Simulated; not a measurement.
**SiBi2: one candidate structure**

Where does SiBi2 go from the start given, AlB2 type (P6/mmm, No. 191)?

Method: DFT PBE, scalar-relativistic, plane waves, PAW.

## Step 1: The starting structure

It takes space group P6/mmm (No. 191, hexagonal). Conventional cell: a = 4.247 Å, b = 4.247 Å, c = 4.586 Å, α = 90.00°, β = 90.00°, γ = 120.00°. Si (site symmetry 6/mmm) has 12 Bi at 3.36 Å as nearest neighbours. Around Bi (site symmetry -6m2) lie 3 Bi at 2.45 Å and 6 Si at 3.36 Å.

Coordinates:

```xyz
3
Lattice="4.2474 0.0000 0.0000 -2.1237 3.6784 0.0000 0.0000 0.0000 4.5861" Properties=species:S:1:pos:R:3 pbc="T T T"
Si    0.0000    0.0000    0.0000
Bi    0.0000    2.4523    2.2930
Bi    2.1237    1.2261    2.2930
```

This is candidate A: AlB2 type (P6/mmm, No. 191).

## Step 2: Probe: one point at the start (candidate A)

input.yaml

```yaml
crystal:
  lattice:
    - [4.2474239893, 0.0, 0.0]
    - [-2.1237119947, 3.6783770754, 0.0]
    - [0.0, 0.0, 4.586089025]
  atoms:
    - { symbol: Si, position: [0.0, 0.0, 0.0] }
    - { symbol: Bi, position: [0.3333333333, 0.6666666667, 0.5] }
    - { symbol: Bi, position: [0.6666666667, 0.3333333333, 0.5] }
basis:
  ecutwfc: 420
kpoints:
  mp_grid: { grid: [6, 6, 4] }
hamiltonian:
  xc: pbe
scf:
  occupations: { method: gaussian, width: 0.1 }
  lower_state_search: "off"
output:
  forces: true
  stress: true
  eigenvalues: true
```

On the command line:

```sh
$ dft run input.yaml --threads 1 --pin off --max-ram 2560MiB --backend cpu --events-out ev --progress --plain --runs-dir out
```

Output (excerpt; [...] marks lines left out):

```text
Warning: RAYON_NUM_THREADS=1 ignored (pool sized by the plan → 1); use --threads N
[...]
Pseudopotentials: kind: paw
Pseudopotential: Si, paw, valence charge 4, recommended cutoff 420 eV (normal), Si.paw
Pseudopotential: Bi, paw, valence charge 15, recommended cutoff 420 eV (normal), Bi.paw
Functional definition: PBE
[...]
Crystal: 3 atoms, lattice volume = 71.651 Å³
Basis set: ecut = 420 eV, 1413 PW (Γ), exchange–correlation on 60×60×64 points (8 copies of the dense FFT grid, shifted against one another)
Bands: 21, of which v1, the nominal top of the filled ones, is band 17 counted from 1 (16 counted from 0)
Symmetry: 24 space group operations
Space group: P6/mmm (ITA 191), of the structure as read, at distance tolerance 4.2e-5 Å
[...]
SCF iter   7: F=-25420.424984 eV  HF=-25420.424984 eV  |F-HF|=2.27e-9  |Δ(HF+E_count)|=   3.48e-8  Δρ=4.82e-6  dr2=8.98e-9  ethr=2.94e-10  ⟨swp⟩=6.2  Hψ=2085  notcnv=0
[...]
SCF converged after 7 iterations
Free energy (F): -25420.424984 eV
[...]
E sigma→0 (E₀):  -25420.415971 eV
Entropy (-TS):   -0.018026 eV (-6.009 meV/atom)
Fermi energy:    12.835352 eV
[...]
--- Forces (eV/Å), atoms counted from 1 ---
  atom   1  Si     0.00000000     0.00000000     0.00000000
  atom   2  Bi     0.00000000     0.00000000     0.00000000
  atom   3  Bi    -0.00000000    -0.00000000    -0.00000000
[...]
--- Stress (GPa, compression-positive) ---
       75.424093       0.000000      -0.000000
        0.000000      75.424093       0.000000
       -0.000000       0.000000      -0.833770
  P = ⅓ Tr σ = 50.0048 GPa (500.048 kbar)
--- Band table (eV; the first three rows and the last of 21) ---
[... band rows left out ...]
[...]
```

It took 3.2 s on 1 thread of AMD EPYC 7R43 (Zen 3), shared host; peak memory 0.38 GiB.

The probe gives pressure 50.0 GPa, largest force 0.00 eV/Å, gap on this mesh none (metal). With stress or forces this large, a rough relaxation on a coarse mesh goes ahead of the careful one.

## Step 3: A loose first relaxation (candidate A)

input.yaml: that of step 2 with these lines changed.

```diff
@@ -22 +22,6 @@
   eigenvalues: true
+relax:
+  adjacent_minimum: "off"
+  f_tol: 0.04
+  max_steps: 70
+  cell: { stress_tol: 0.4 }
```

On the command line:

```sh
$ dft run input.yaml --threads 1 --pin off --max-ram 2560MiB --backend cpu --events-out ev --progress --plain --runs-dir out
```

Output:

```text
Warning: RAYON_NUM_THREADS=1 ignored (pool sized by the plan → 1); use --threads N
Engine: dft, x86_64-unknown-linux-gnu
[... 4 set-up lines as earlier in the session ...]
  parameter kappa = 0.804
  parameter beta = 0.06672455060314922
  exchange = pbe_x(kappa = kappa, mu = beta*pi^2/3)
  correlation = pbe_c(beta = beta)
Crystal: 3 atoms, lattice volume = 71.651 Å³
Basis set: ecut = 420 eV, 1413 PW (Γ), exchange–correlation on 60×60×64 points (8 copies of the dense FFT grid, shifted against one another)
Bands: 21, of which v1, the nominal top of the filled ones, is band 17 counted from 1 (16 counted from 0)
[... 2 set-up lines as earlier in the session ...]
k-points: 21 of 144
Non-local potential: Si, projectors of the file, l = 0: 2, l = 1: 2, l = 2: 2
Non-local potential: Bi, projectors of the file, l = 0: 2, l = 1: 2, l = 2: 2, l = 3: 2
PAW form: soft (Blöchl's): semilocal exchange-correlation on the pseudo side does not see the compensation charge
PAW one-centre angular grid: Si, 110 points (default); XC on 64 Gauss nodes
PAW one-centre angular grid: Bi, 590 points (default); XC on 64 Gauss nodes
Initial density: superposition of atomic densities (neutral atoms: chi_scale 0, normalization atom), corrected by the library's trained network
Initial wavefunctions: pseudopotential atomic-orbital guess
Functional: x = pbe(κ = 0.804, μ = 0.2195149727645171), c = pbe(β = 0.06672455060314922)
SCF iter   1: F=—  HF=-25420.424825 eV  |F-HF|=—  |Δ(HF+E_count)|=         —  Δρ=3.17e-3  dr2=7.94e-3  ethr=1.77e-3  ⟨swp⟩=6.2  Hψ=2154  notcnv=0
preconditioner: auto → Kerker (q_TF=auto, 2.410 Å⁻¹)  [metal: Δε(μ)=0.047 eV  Ē_g=19.140 eV  σ=0.100 eV  W_gap=0.26  n_scr=20 (ndim 8)  ℏωp=25.6 eV  f_vac=0.000  D(μ)=3.49/eV (n_scr^D=28)]
SCF iter   2: F=—  HF=-25420.425750 eV  |F-HF|=—  |Δ(HF+E_count)|=   9.25e-4  Δρ=1.95e-3  dr2=3.21e-3  ethr=2.34e-5  ⟨swp⟩=2.7  Hψ=961  notcnv=0
SCF iter   3: F=—  HF=-25420.425107 eV  |F-HF|=—  |Δ(HF+E_count)|=   6.43e-4  Δρ=2.65e-4  dr2=8.22e-5  ethr=9.44e-6  ⟨swp⟩=2.1  Hψ=603  notcnv=0
SCF iter   4: F=—  HF=-25420.424985 eV  |F-HF|=—  |Δ(HF+E_count)|=   1.22e-4  Δρ=1.32e-4  dr2=1.72e-5  ethr=2.42e-7  ⟨swp⟩=2.1  Hψ=581  notcnv=0
SCF iter   5: F=—  HF=-25420.424984 eV  |F-HF|=—  |Δ(HF+E_count)|=   7.83e-7  Δρ=4.13e-5  dr2=1.23e-6  ethr=5.06e-8  ⟨swp⟩=2.5  Hψ=778  notcnv=0
SCF iter   6: F=—  HF=-25420.424984 eV  |F-HF|=—  |Δ(HF+E_count)|=   2.19e-8  Δρ=1.53e-5  dr2=1.86e-7  ethr=3.63e-9  ⟨swp⟩=3.0  Hψ=846  notcnv=0
SCF iter   7: F=-25420.424984 eV  HF=-25420.424984 eV  |F-HF|=2.24e-9  |Δ(HF+E_count)|=   3.38e-8  Δρ=4.81e-6  dr2=8.97e-9  ethr=2.94e-10  ⟨swp⟩=6.1  Hψ=2079  notcnv=0
SCF 1 converged in 7 iterations: F = -25420.424984 eV  dr2 = 8.97e-9
relax step   1: F+E_penalty+E_count = -25420.42498424 eV  Δ(F+E_penalty+E_count) = +0.000e0 eV  max|allowed force component| = 6.415e-16 eV/Å  Δτ_max = 0.0000 Å  P = +50.005 GPa  Ω = 71.651 Å³  (7 SCF iters, dr2 threshold 1.00e-7 eV, accepted)
Crystal: 3 atoms, lattice volume = 78.653 Å³
Basis set: ecut = 420 eV, 1509 PW (Γ), exchange–correlation on 60×60×64 points (8 copies of the dense FFT grid, shifted against one another)
Initial density: handed on by an earlier stage of this run
Initial wavefunctions: those handed on with the density
iter 1 solved again at ethr=1.24e-4 eV; its pass at ethr=3.10e-3 eV (dr2=4.22e-2 eV) is discarded
SCF iter   1: F=—  HF=-25423.069040 eV  |F-HF|=—  |Δ(HF+E_count)|=         —  Δρ=4.77e-3  dr2=4.26e-2  ethr=1.24e-4  ⟨swp⟩=1.3  Hψ=3044  notcnv=0
preconditioner: auto → Kerker (q_TF=auto, 2.372 Å⁻¹)  [metal: Δε(μ)=0.050 eV  Ē_g=8.182 eV  σ=0.100 eV  W_gap=0.26  n_scr=20 (ndim 8)  ℏωp=15.7 eV  f_vac=0.000  D(μ)=3.10/eV (n_scr^D=20)]
SCF iter   2: F=—  HF=-25423.060857 eV  |F-HF|=—  |Δ(HF+E_count)|=   8.18e-3  Δρ=2.46e-3  dr2=9.42e-3  ethr=1.24e-4  ⟨swp⟩=1.2  Hψ=450  notcnv=0
SCF iter   3: F=—  HF=-25423.058262 eV  |F-HF|=—  |Δ(HF+E_count)|=   2.60e-3  Δρ=4.69e-4  dr2=1.98e-4  ethr=2.77e-5  ⟨swp⟩=1.9  Hψ=483  notcnv=0
SCF iter   4: F=—  HF=-25423.058279 eV  |F-HF|=—  |Δ(HF+E_count)|=   1.75e-5  Δρ=1.10e-4  dr2=1.72e-5  ethr=5.83e-7  ⟨swp⟩=3.0  Hψ=804  notcnv=0
SCF iter   5: F=—  HF=-25423.058280 eV  |F-HF|=—  |Δ(HF+E_count)|=   1.02e-6  Δρ=3.49e-5  dr2=2.36e-6  ethr=5.07e-8  ⟨swp⟩=2.3  Hψ=573  notcnv=0
SCF iter   6: F=-25423.058280 eV  HF=-25423.058280 eV  |F-HF|=6.10e-8  |Δ(HF+E_count)|=   1.36e-7  Δρ=9.34e-6  dr2=1.41e-7  ethr=8.82e-10  ⟨swp⟩=4.8  Hψ=2142  notcnv=0
SCF 2 converged in 6 iterations: F = -25423.058280 eV  dr2 = 1.41e-7
relax step   2: F+E_penalty+E_count = -25423.05828024 eV  Δ(F+E_penalty+E_count) = -2.633e0 eV  max|allowed force component| = 7.155e-16 eV/Å  Δτ_max = 0.0000 Å  P = +28.802 GPa  Ω = 78.653 Å³  energy of the carried Pulay correction = -2.230e-3 eV  (6 SCF iters, dr2 threshold 3.00e-7 eV, accepted)
Crystal: 3 atoms, lattice volume = 85.061 Å³
Basis set: ecut = 420 eV, 1653 PW (Γ), exchange–correlation on 60×60×64 points (8 copies of the dense FFT grid, shifted against one another)
iter 1 solved again at ethr=6.80e-5 eV; its pass at ethr=3.10e-3 eV (dr2=2.31e-2 eV) is discarded
SCF iter   1: F=—  HF=-25424.701469 eV  |F-HF|=—  |Δ(HF+E_count)|=         —  Δρ=3.52e-3  dr2=2.31e-2  ethr=6.80e-5  ⟨swp⟩=1.3  Hψ=3028  notcnv=0
preconditioner: auto → Kerker (q_TF=auto, 2.342 Å⁻¹)  [metal: Δε(μ)=0.075 eV  Ē_g=7.753 eV  σ=0.100 eV  W_gap=0.40  n_scr=20 (ndim 8)  ℏωp=15.1 eV  f_vac=0.000  D(μ)=4.25/eV (n_scr^D=28)]
SCF iter   2: F=—  HF=-25424.697434 eV  |F-HF|=—  |Δ(HF+E_count)|=   4.04e-3  Δρ=1.84e-3  dr2=4.79e-3  ethr=6.80e-5  ⟨swp⟩=1.4  Hψ=453  notcnv=0
SCF iter   3: F=—  HF=-25424.696392 eV  |F-HF|=—  |Δ(HF+E_count)|=   1.04e-3  Δρ=4.22e-4  dr2=1.70e-4  ethr=1.41e-5  ⟨swp⟩=1.8  Hψ=475  notcnv=0
SCF iter   4: F=—  HF=-25424.696386 eV  |F-HF|=—  |Δ(HF+E_count)|=   5.47e-6  Δρ=1.00e-4  dr2=1.88e-5  ethr=5.01e-7  ⟨swp⟩=2.8  Hψ=767  notcnv=0
SCF iter   5: F=—  HF=-25424.696386 eV  |F-HF|=—  |Δ(HF+E_count)|=   1.50e-7  Δρ=3.04e-5  dr2=1.70e-6  ethr=5.53e-8  ⟨swp⟩=2.5  Hψ=717  notcnv=0
SCF iter   6: F=-25424.696386 eV  HF=-25424.696386 eV  |F-HF|=3.11e-8  |Δ(HF+E_count)|=   8.54e-8  Δρ=8.56e-6  dr2=1.21e-7  ethr=8.82e-10  ⟨swp⟩=7.0  Hψ=2207  notcnv=0
SCF 3 converged in 6 iterations: F = -25424.696386 eV  dr2 = 1.21e-7
relax step   3: F+E_penalty+E_count = -25424.69638588 eV  Δ(F+E_penalty+E_count) = -1.638e0 eV  max|allowed force component| = 6.908e-16 eV/Å  Δτ_max = 0.0000 Å  P = +15.216 GPa  Ω = 85.061 Å³  energy of the carried Pulay correction = -4.152e-3 eV  (6 SCF iters, dr2 threshold 3.00e-7 eV, accepted)
[... from here on, the SCF cycles and remarks between the steps are left out ...]
relax step   4: F+E_penalty+E_count = -25425.70898954 eV  Δ(F+E_penalty+E_count) = -1.013e0 eV  max|allowed force component| = 4.811e-16 eV/Å  Δτ_max = 0.0000 Å  P = +6.432 GPa  Ω = 89.615 Å³  energy of the carried Pulay correction = -5.528e-3 eV  (6 SCF iters, dr2 threshold 3.00e-7 eV, accepted)
relax step   5: F+E_penalty+E_count = -25426.19361075 eV  Δ(F+E_penalty+E_count) = -4.846e-1 eV  max|allowed force component| = 2.714e-16 eV/Å  Δτ_max = 0.0000 Å  P = +1.625 GPa  Ω = 90.595 Å³  energy of the carried Pulay correction = -5.981e-3 eV  (6 SCF iters, dr2 threshold 3.00e-7 eV, accepted)
relax step   6: F+E_penalty+E_count = -25426.42436888 eV  Δ(F+E_penalty+E_count) = -2.308e-1 eV  max|allowed force component| = 4.071e-16 eV/Å  Δτ_max = 0.0000 Å  P = -0.137 GPa  Ω = 88.829 Å³  energy of the carried Pulay correction = -5.700e-3 eV  (6 SCF iters, dr2 threshold 3.00e-7 eV, accepted)
relax step   7: F+E_penalty+E_count = -25426.60278151 eV  Δ(F+E_penalty+E_count) = -1.784e-1 eV  max|allowed force component| = 1.295e-16 eV/Å  Δτ_max = 0.0000 Å  P = -0.748 GPa  Ω = 85.723 Å³  energy of the carried Pulay correction = -5.038e-3 eV  (6 SCF iters, dr2 threshold 3.00e-7 eV, accepted)
relax step   8: F+E_penalty+E_count = -25426.75577517 eV  Δ(F+E_penalty+E_count) = -1.530e-1 eV  max|allowed force component| = 4.256e-16 eV/Å  Δτ_max = 0.0000 Å  P = -0.273 GPa  Ω = 81.898 Å³  energy of the carried Pulay correction = -4.136e-3 eV  (6 SCF iters, dr2 threshold 3.00e-7 eV, accepted)
relax step   9: F+E_penalty+E_count = -25426.74574584 eV  Δ(F+E_penalty+E_count) = +1.003e-2 eV  max|allowed force component| = 1.234e-16 eV/Å  Δτ_max = 0.0000 Å  P = +1.070 GPa  Ω = 78.024 Å³  energy of the carried Pulay correction = -3.161e-3 eV  (6 SCF iters, dr2 threshold 3.00e-7 eV, rejected (line search))
relax step  10: F+E_penalty+E_count = -25426.77760840 eV  Δ(F+E_penalty+E_count) = -2.183e-2 eV  max|allowed force component| = 3.331e-16 eV/Å  Δτ_max = 0.0000 Å  P = -0.131 GPa  Ω = 80.377 Å³  energy of the carried Pulay correction = -3.768e-3 eV  (6 SCF iters, accepted)
relax step  11: F+E_penalty+E_count = -25426.94683427 eV  Δ(F+E_penalty+E_count) = -1.692e-1 eV  max|allowed force component| = 3.701e-16 eV/Å  Δτ_max = 0.0000 Å  P = +2.986 GPa  Ω = 80.377 Å³  stress off target by 4.52e0 GPa  SCF on the basis re-selected at this cell (its energy is not comparable with the rows above)  (6 SCF iters)
relax step  12: F+E_penalty+E_count = -25426.97980832 eV  Δ(F+E_penalty+E_count) = -3.297e-2 eV  max|allowed force component| = 2.591e-16 eV/Å  Δτ_max = 0.0000 Å  P = +2.365 GPa  Ω = 80.911 Å³  energy of the carried Pulay correction = -1.064e-4 eV  (5 SCF iters, dr2 threshold 3.00e-7 eV, accepted)
relax step  13: F+E_penalty+E_count = -25427.01693060 eV  Δ(F+E_penalty+E_count) = -3.712e-2 eV  max|allowed force component| = 3.392e-16 eV/Å  Δτ_max = 0.0000 Å  P = -0.158 GPa  Ω = 84.608 Å³  energy of the carried Pulay correction = -9.648e-4 eV  (6 SCF iters, dr2 threshold 3.00e-7 eV, accepted)
relax step  14: F+E_penalty+E_count = -25427.01811374 eV  Δ(F+E_penalty+E_count) = -1.183e-3 eV  max|allowed force component| = 1.974e-16 eV/Å  Δτ_max = 0.0000 Å  P = -0.048 GPa  Ω = 84.280 Å³  energy of the carried Pulay correction = -8.792e-4 eV  (4 SCF iters, dr2 threshold 3.00e-7 eV, accepted)
Basis set: ecut = 420 eV, 1661 PW (Γ), exchange–correlation on 80×80×48 points (8 copies of the dense FFT grid, shifted against one another)
iter 1 solved again at ethr=1.03e-7 eV; its pass at ethr=3.10e-3 eV (dr2=3.51e-5 eV) is discarded
SCF iter   1: F=—  HF=-25427.018219 eV  |F-HF|=—  |Δ(HF+E_count)|=         —  Δρ=3.55e-4  dr2=2.84e-6  ethr=1.03e-7  ⟨swp⟩=3.4  Hψ=3547  notcnv=0
preconditioner: auto → Kerker (q_TF=auto, 2.345 Å⁻¹)  [metal: Δε(μ)=0.009 eV  Ē_g=17.766 eV  σ=0.100 eV  W_gap=0.05  n_scr=26 (ndim 8)  ℏωp=23.6 eV  f_vac=0.000  D(μ)=3.22/eV (n_scr^D=26)]
SCF iter   2: F=—  HF=-25427.018681 eV  |F-HF|=—  |Δ(HF+E_count)|=   4.62e-4  Δρ=1.80e-4  dr2=7.26e-7  ethr=8.36e-9  ⟨swp⟩=1.3  Hψ=461  notcnv=0
SCF iter   3: F=—  HF=-25427.018839 eV  |F-HF|=—  |Δ(HF+E_count)|=   1.58e-4  Δρ=4.11e-6  dr2=6.23e-9  ethr=2.13e-9  ⟨swp⟩=1.4  Hψ=474  notcnv=0
SCF iter   4: F=-25427.018839 eV  HF=-25427.018839 eV  |F-HF|=2.46e-9  |Δ(HF+E_count)|=   4.55e-8  Δρ=1.25e-6  dr2=1.19e-9  ethr=5.65e-12  ⟨swp⟩=6.5  Hψ=2115  notcnv=0
SCF 15 converged in 4 iterations: F = -25427.018839 eV  dr2 = 1.19e-9
relax step  15: F+E_penalty+E_count = -25427.01883939 eV  Δ(F+E_penalty+E_count) = -7.257e-4 eV  max|allowed force component| = 2.159e-16 eV/Å  Δτ_max = 0.0000 Å  P = -0.060 GPa  Ω = 84.280 Å³  stress off target by 8.19e-2 GPa  SCF on the basis re-selected at this cell (its energy is not comparable with the rows above)  (4 SCF iters)
basis re-selected at this cell: Δ(F+E_penalty+E_count) = -7.257e-4 eV, ΔP = -0.012 GPa vs the last step (what re-selecting the basis moved, of the pressure what is left beyond the Pulay correction that the steps carried, after the strain that the cell walked since its last selection, with what the two solves' SCF thresholds leave and, on support functions, any second-order correction that the steps lacked; it is no measure of the basis error at this ecutwfc). The dense FFT grid was sized anew with the basis: this SCF ran on 40×40×24 points, the steps before it on 36×36×24, so part of this shift can come from that change (see relax.cell in the input reference). This SCF's stress stands 8.19e-2 GPa from its target on what of the cell is left free (relax.cell.stress_tol is 4.00e-1 GPa) and its largest allowed force component is 2.16e-16 eV/Å (relax.f_tol is 4.00e-2 eV/Å): within both
SCF converged after 4 iterations
Free energy (F): -25427.018839 eV
Harris-Foulkes:  -25427.018839 eV  (|F-HF|=2.46e-9)
Internal energy: -25427.002748 eV  (E = F + TS)
E sigma→0 (E₀):  -25427.010794 eV
Entropy (-TS):   -0.016091 eV (-5.364 meV/atom)
Fermi energy:    10.265061 eV
--- Per-component energies (eV) ---
  E_band       = -188.946547
  E_kinetic    = 639.716744
  E_local      = -3218.500366  (includes V_loc(G=0)·N_el)
  E_nonlocal   = 1146.026713
  E_hartree    = 1075.184453
  E_xc         = -356.353524
  E_vxc        = -333.227975  (∫ρ·V_xc dr)
  E_paw        = -21837.779104  (= ΣΔE_a)
  E_vpaw       = -573.329644  (= ΣTr[D̂ρ^β])
  E_aug_tail   = -0.000852  (compensation charges beyond the density's cutoff)
  E_ewald      = -2875.296812
  E_smearing   = -0.016091  (= −TS)
  E_closure    = 0.000000  (closes the sum)
  Σ components = -25427.018839   (vs F -25427.018839, Δ=0.00e0)
--- Forces (eV/Å), atoms counted from 1 ---
  atom   1  Si    -0.00000000     0.00000000     0.00000000
  atom   2  Bi    -0.00000000     0.00000000    -0.00000000
  atom   3  Bi     0.00000000    -0.00000000     0.00000000
  max |Σ_I F_I| component: 1.30e-16 eV/Å
--- Stress (GPa, compression-positive) ---
       -0.081889       0.000000      -0.000000
        0.000000      -0.081889      -0.000000
       -0.000000      -0.000000      -0.015292
  P = ⅓ Tr σ = -0.0597 GPa (-0.597 kbar)
--- Band table (eV; the first three rows and the last of 21) ---
  k-point 0: bands = ["-12.9902", "-12.8510", "-12.8510", "-12.8337", "-12.7673", "-12.7673", "-12.7210", "-12.7210", "-12.6837", "-12.6837", "-3.2245", "0.6122", "3.4570", "6.6152", "6.6152", "7.5937", "7.5937", "11.8874", "15.4417", "15.6879", "15.8133"]
  k-point 1: bands = ["-12.8764", "-12.8471", "-12.8471", "-12.8108", "-12.8108", "-12.7220", "-12.7220", "-12.7140", "-12.7140", "-12.7061", "-2.4953", "1.2890", "3.7620", "7.3600", "7.3600", "7.9776", "8.4041", "8.4041", "11.7454", "11.7540", "14.1911"]
  k-point 2: bands = ["-12.8546", "-12.8546", "-12.8424", "-12.8424", "-12.7626", "-12.7548", "-12.7548", "-12.7121", "-12.7121", "-12.5770", "-1.3268", "2.3417", "3.0445", "7.3779", "8.4386", "8.4386", "8.5404", "8.5853", "10.3412", "10.3412", "11.2498"]
  k-point 20: bands = ["-12.9406", "-12.8684", "-12.8337", "-12.8337", "-12.8055", "-12.8055", "-12.7419", "-12.6113", "-12.6113", "-12.6073", "0.1046", "0.1046", "4.1682", "5.7829", "6.0806", "6.0806", "10.5805", "10.9056", "10.9056", "11.6790", "11.6790"]
--- Relaxed structure (13 steps of the walk, 12 accepted, 2 SCFs on fresh bases) ---
  F+E_penalty+E_count = -25427.01883939 eV   max|allowed force component| = 2.159e-16 eV/Å   (the final SCF, on the basis selected at the relaxed cell)
  cell:  # Å, volume = 84.2803 Å³
    - [5.421767652057915, 3.684914291650536e-11, -8.727860278944172e-31]
    - [-2.71088382606087, 4.69538852008044, -1.1066006162001347e-19]
    - [-6.804948304296367e-33, -1.379676100905902e-19, 3.3106537766255535]
  atoms:
    - { symbol: Si, position: [-3.274622138540159e-34, 5.737579882342835e-34, 4.6661156134671026e-36] }
    - { symbol: Bi, position: [0.33333333333333337, 0.6666666666666667, 0.5] }
    - { symbol: Bi, position: [0.6666666666666666, 0.3333333333333333, 0.5] }
```

Run time: 45 s. Hardware: 1 thread of AMD EPYC 7R43 (Zen 3), shared host; peak memory 0.42 GiB.

Step by step:

| step | energy from step 1 (eV/cell) | largest force component (eV/Å) | pressure (GPa) | volume (Å³) |
| --- | --- | --- | --- | --- |
| 1 | 0.0000 | 0.0000 | 50.00 | 71.65 |
| 2 | -2.6333 | 0.0000 | 28.80 | 78.65 |
| 3 | -4.2714 | 0.0000 | 15.22 | 85.06 |
| 4 | -5.2840 | 0.0000 | 6.43 | 89.62 |
| 5 | -5.7686 | 0.0000 | 1.62 | 90.59 |
| 6 | -5.9994 | 0.0000 | -0.14 | 88.83 |
| 7 | -6.1778 | 0.0000 | -0.75 | 85.72 |
| 8 | -6.3308 | 0.0000 | -0.27 | 81.90 |
| 9 | -6.3208 | 0.0000 | 1.07 | 78.02 |
| 10 | -6.3526 | 0.0000 | -0.13 | 80.38 |
| 11 | -6.5218 | 0.0000 | 2.99 | 80.38 |
| 12 | -6.5548 | 0.0000 | 2.37 | 80.91 |
| 13 | -6.5919 | 0.0000 | -0.16 | 84.61 |
| 14 | -6.5931 | 0.0000 | -0.05 | 84.28 |
| 15 | -6.5939 | 0.0000 | -0.06 | 84.28 |

Step 1 is the start. Steps 11, 15 each repeat the geometry before them on a plane-wave basis chosen anew, so the energy can jump there without any move. Step 9 was tried and not accepted.

|  | before | after | change |
| --- | --- | --- | --- |
| a (Å) | 4.247 | 5.422 | +27.6 % |
| b (Å) | 4.247 | 5.422 | +27.6 % |
| c (Å) | 4.586 | 3.311 | -27.8 % |
| volume (Å³/atom) | 23.88 | 28.09 | +17.6 % |
| shortest distance (Å) | 2.452 | 3.130 | +27.6 % |
| space group (0.01 Å) | P6/mmm | P6/mmm | same |

Forces and stress were held to the start's 24 operations: a distortion of lower symmetry was not tested.

(Continued in part 2 of 4.)
